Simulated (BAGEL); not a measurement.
**C2H3AlFN (SMILES [CH3][Al]([F])[C]#N): B3LYP/cc-pVDZ (density fitting with qzvpp-jkfit)**

Aim: the energy change on altering one bond length of C2H3AlFN at B3LYP/cc-pVDZ (density fitting with qzvpp-jkfit), from 2 runs. 

The calculation is run with BAGEL 1.2.2.

6 further runs of the same task are left out: 5 that didn't finish, 1 set aside as unsound or not needed.

**1. The molecule**

The species is C2H3AlFN (8 atoms), meant as a singlet with charge 0. As SMILES, `[CH3][Al]([F])[C]#N`. Geometry: relaxed at PBE0-D4/def2-TZVP.

Bond lengths: C1–Al2 1.922 Å, Al2–F3 1.642 Å, Al2–C4 1.932 Å, C4–N5 1.154 Å, C1–H6 1.094 Å, C1–H7 1.094 Å, C1–H8 1.092 Å. Angles: C1–Al2–F3 122.9°, C1–Al2–C4 123.0°, F3–Al2–C4 114.1°, Al2–C4–N5 177.1°, Al2–C1–H6 110.8°, Al2–C1–H7 110.8°, Al2–C1–H8 111.7°, H6–C1–H7 106.8°, H6–C1–H8 108.2°, H7–C1–H8 108.2°.

**2. A single-point energy at B3LYP/cc-pVDZ (density fitting with qzvpp-jkfit)**

Contents of dft.json:

```json
{ "bagel" : [

{
  "title" : "molecule",
  "basis" : "cc-pvdz.json",
  "df_basis" : "qzvpp-jkfit",
  "angstrom" : "true",
  "geometry" : [
    { "atom" : "C", "xyz" : [   -0.796200,   -0.780200,    0.685800 ] },
    { "atom" : "Al", "xyz" : [    0.733700,    0.022200,   -0.157100 ] },
    { "atom" : "F", "xyz" : [    2.249400,   -0.595500,   -0.030200 ] },
    { "atom" : "C", "xyz" : [    0.623900,    1.626000,   -1.228300 ] },
    { "atom" : "N", "xyz" : [    0.500000,    2.584900,   -1.857400 ] },
    { "atom" : "H", "xyz" : [   -0.942000,   -1.805200,    0.332600 ] },
    { "atom" : "H", "xyz" : [   -0.659200,   -0.835500,    1.769600 ] },
    { "atom" : "H", "xyz" : [   -1.709600,   -0.216500,    0.485000 ] }
  ]
},
{ "title" : "ks", "xc_func" : "b3lyp" },
{ "title" : "print", "file" : "orbitals.molden", "orbitals" : "true" }

]}
```

The basis set cc-pVDZ is read from a file made from the Basis Set Exchange's data (not shown).

Launch:

```
$ BAGEL_NUM_THREADS=1 BAGEL dft.json > dft.out
```

What it wrote:

```text
* using 1 threads per process

  ===============================================================
  ===============================================================

  *** Geometry ***

  { "atom" : "C", "xyz" : [     -1.504600,     -1.474364,      1.295974 ] },
  { "atom" : "Al", "xyz" : [      1.386492,      0.041952,     -0.296876 ] },
  { "atom" : "F", "xyz" : [      4.250750,     -1.125332,     -0.057070 ] },
  { "atom" : "C", "xyz" : [      1.179000,      3.072695,     -2.321151 ] },
  { "atom" : "N", "xyz" : [      0.944863,      4.884753,     -3.509977 ] },
  { "atom" : "H", "xyz" : [     -1.780122,     -3.411334,      0.628523 ] },
  { "atom" : "H", "xyz" : [     -1.245707,     -1.578866,      3.344059 ] },
  { "atom" : "H", "xyz" : [     -3.230676,     -0.409126,      0.916517 ] },

  Number of auxiliary basis functions:      486

  Since a DF basis is specified, we compute 2- and 3-index integrals:
    o Being stored without compression. Storage requirement is 0.031 GB

  Number of basis functions:       89
  Number of electrons      :       44

    * METHOD: MOLECULE                             0.23

  *** Kohn-Sham DFT ***

    * Removing 14143 points whose weight is below 1.00e-10
    * Grid points: 105105

  === Nuclear Repulsion ===
   179.4633632610

       - DIIS with orbital gradients will be used.

  === KS iteration (b3lyp / cc-pvdz.json) ===
      0       -444.40392015          0.09425443           0.40
      1       -412.22056318          0.15067014           0.39
      2       -421.92780302          0.14320194           0.39
      3       -449.49395402          0.14303221           0.39
      4       -460.90994672          0.10437327           0.39
      5       -466.81442031          0.07044349           0.39
      6       -474.85022422          0.02145232           0.39
      7       -475.01636096          0.01265020           0.39
      8       -474.99339663          0.01739165           0.39
      9       -475.05690404          0.01288194           0.39
     10       -475.13242530          0.00459641           0.39
     11       -475.14591215          0.00101527           0.39
     12       -475.14652210          0.00026743           0.39
     13       -475.14657040          0.00006195           0.40
     14       -475.14657247          0.00002164           0.40
     15       -475.14657273          0.00000385           0.39
     16       -475.14657274          0.00000180           0.39
     17       -475.14657274          0.00000095           0.39
     18       -475.14657274          0.00000025           0.39
     19       -475.14657274          0.00000009           0.39
     20       -475.14657274          0.00000003           0.39
     21       -475.14657274          0.00000001           0.39
     22       -475.14657274          0.00000000           0.39
    * SCF iteration converged.

    * Permanent dipole moment:
           (    0.696725,     0.970910,    -0.796278) a.u.

    * METHOD: KS                                   9.56

    * METHOD: PRINT                                0.01

  ===============================================================
```

Run time: 10 s. Hardware: 1 thread of Arm Neoverse V2, shared host; peak memory 0.44 GiB.

**3. The distorted shape, same level**

Contents of calc.json:

```json
{ "bagel": [

{
  "title": "molecule",
  "basis": "cc-pvdz.json",
  "df_basis": "qzvpp-jkfit",
  "angstrom": true,
  "geometry": [
    { "atom": "C", "xyz": [   -0.779731,   -1.020749,    0.846466 ] },
    { "atom": "Al", "xyz": [    0.750169,   -0.218349,    0.003566 ] },
    { "atom": "F", "xyz": [    2.265869,   -0.836049,    0.130466 ] },
    { "atom": "C", "xyz": [    0.623900,    1.626000,   -1.228300 ] },
    { "atom": "N", "xyz": [    0.500000,    2.584900,   -1.857400 ] },
    { "atom": "H", "xyz": [   -0.925531,   -2.045749,    0.493266 ] },
    { "atom": "H", "xyz": [   -0.642731,   -1.076049,    1.930266 ] },
    { "atom": "H", "xyz": [   -1.693131,   -0.457049,    0.645666 ] }
  ]
},
{
  "title": "ks",
  "xc_func": "b3lyp"
},
{
  "title": "print",
  "file": "orbitals.molden",
  "orbitals": true
}

]}
```

The basis set cc-pVDZ is read from a file made from the Basis Set Exchange's data (not shown).

Launch:

```
$ BAGEL_NUM_THREADS=1 BAGEL calc.json > calc.out
```

What it wrote:

```text
* using 1 threads per process

  ===============================================================
  ===============================================================

  *** Geometry ***

  { "atom" : "C", "xyz" : [     -1.473478,     -1.928936,      1.599589 ] },
  { "atom" : "Al", "xyz" : [      1.417614,     -0.412620,      0.006739 ] },
  { "atom" : "F", "xyz" : [      4.281872,     -1.579904,      0.246545 ] },
  { "atom" : "C", "xyz" : [      1.179000,      3.072695,     -2.321151 ] },
  { "atom" : "N", "xyz" : [      0.944863,      4.884753,     -3.509977 ] },
  { "atom" : "H", "xyz" : [     -1.749000,     -3.865905,      0.932138 ] },
  { "atom" : "H", "xyz" : [     -1.214586,     -2.033438,      3.647674 ] },
  { "atom" : "H", "xyz" : [     -3.199554,     -0.863697,      1.220132 ] },

  Number of auxiliary basis functions:      486

  Since a DF basis is specified, we compute 2- and 3-index integrals:
    o Being stored without compression. Storage requirement is 0.031 GB

  Number of basis functions:       89
  Number of electrons      :       44

    * METHOD: MOLECULE                             0.23

  *** Kohn-Sham DFT ***

    * Removing 13819 points whose weight is below 1.00e-10
    * Grid points: 105429

  === Nuclear Repulsion ===
   173.1291897298

       - DIIS with orbital gradients will be used.

  === KS iteration (b3lyp / cc-pvdz.json) ===
      0       -447.82385729          0.10195291           0.40
      1       -385.39186803          0.17891443           0.39
      2       -352.96747064          0.25893819           0.39
      3       -447.28738592          0.10459495           0.39
      4       -452.23744064          0.11870564           0.39
      5       -471.66018550          0.06134621           0.40
      6       -457.02550001          0.08453793           0.39
      7       -474.97325807          0.01586928           0.39
      8       -475.07541629          0.00810069           0.39
      9       -475.11730150          0.00459478           0.39
     10       -475.12975098          0.00176232           0.39
     11       -475.13163216          0.00033601           0.39
     12       -475.13170803          0.00012292           0.39
     13       -475.13170960          0.00012830           0.39
     14       -475.13171829          0.00000961           0.39
     15       -475.13171834          0.00000109           0.39
     16       -475.13171834          0.00000033           0.39
     17       -475.13171834          0.00000027           0.39
     18       -475.13171834          0.00000005           0.39
     19       -475.13171834          0.00000004           0.39
     20       -475.13171834          0.00000001           0.39
    * SCF iteration converged.

    * Permanent dipole moment:
           (    0.722671,     1.390797,    -1.087325) a.u.

    * METHOD: KS                                   8.76

    * METHOD: PRINT                                0.01

  ===============================================================
```

It took 9.3 s on 1 thread of Arm Neoverse V2, shared host; peak memory 0.44 GiB.

**4. Summary of results**

At B3LYP/cc-pVDZ (density fitting with qzvpp-jkfit):

| quantity | value |
| --- | --- |
| first shape: total energy | -475.14657 Eh |
| first shape: dipole moment | 3.65 D |
| first shape: HOMO energy | -9.06 eV |
| first shape: LUMO energy | -1.94 eV |
| first shape: HOMO–LUMO gap | 7.13 eV |
| distorted shape: total energy | -475.13172 Eh |
| distorted shape: dipole moment | 4.85 D |
| distorted shape: HOMO energy | -8.93 eV |
| distorted shape: LUMO energy | -1.91 eV |
| distorted shape: HOMO–LUMO gap | 7.02 eV |
| energy change with the Al2–C4 bond stretched from 1.932 to 2.221 Å | 0.404 eV |

What this shows: With the Al2–C4 bond stretched from 1.932 to 2.221 Å the energy rises by 0.40 eV (39.0 kJ/mol). The first shape isn't relaxed at this level, so the change isn't measured from a minimum.
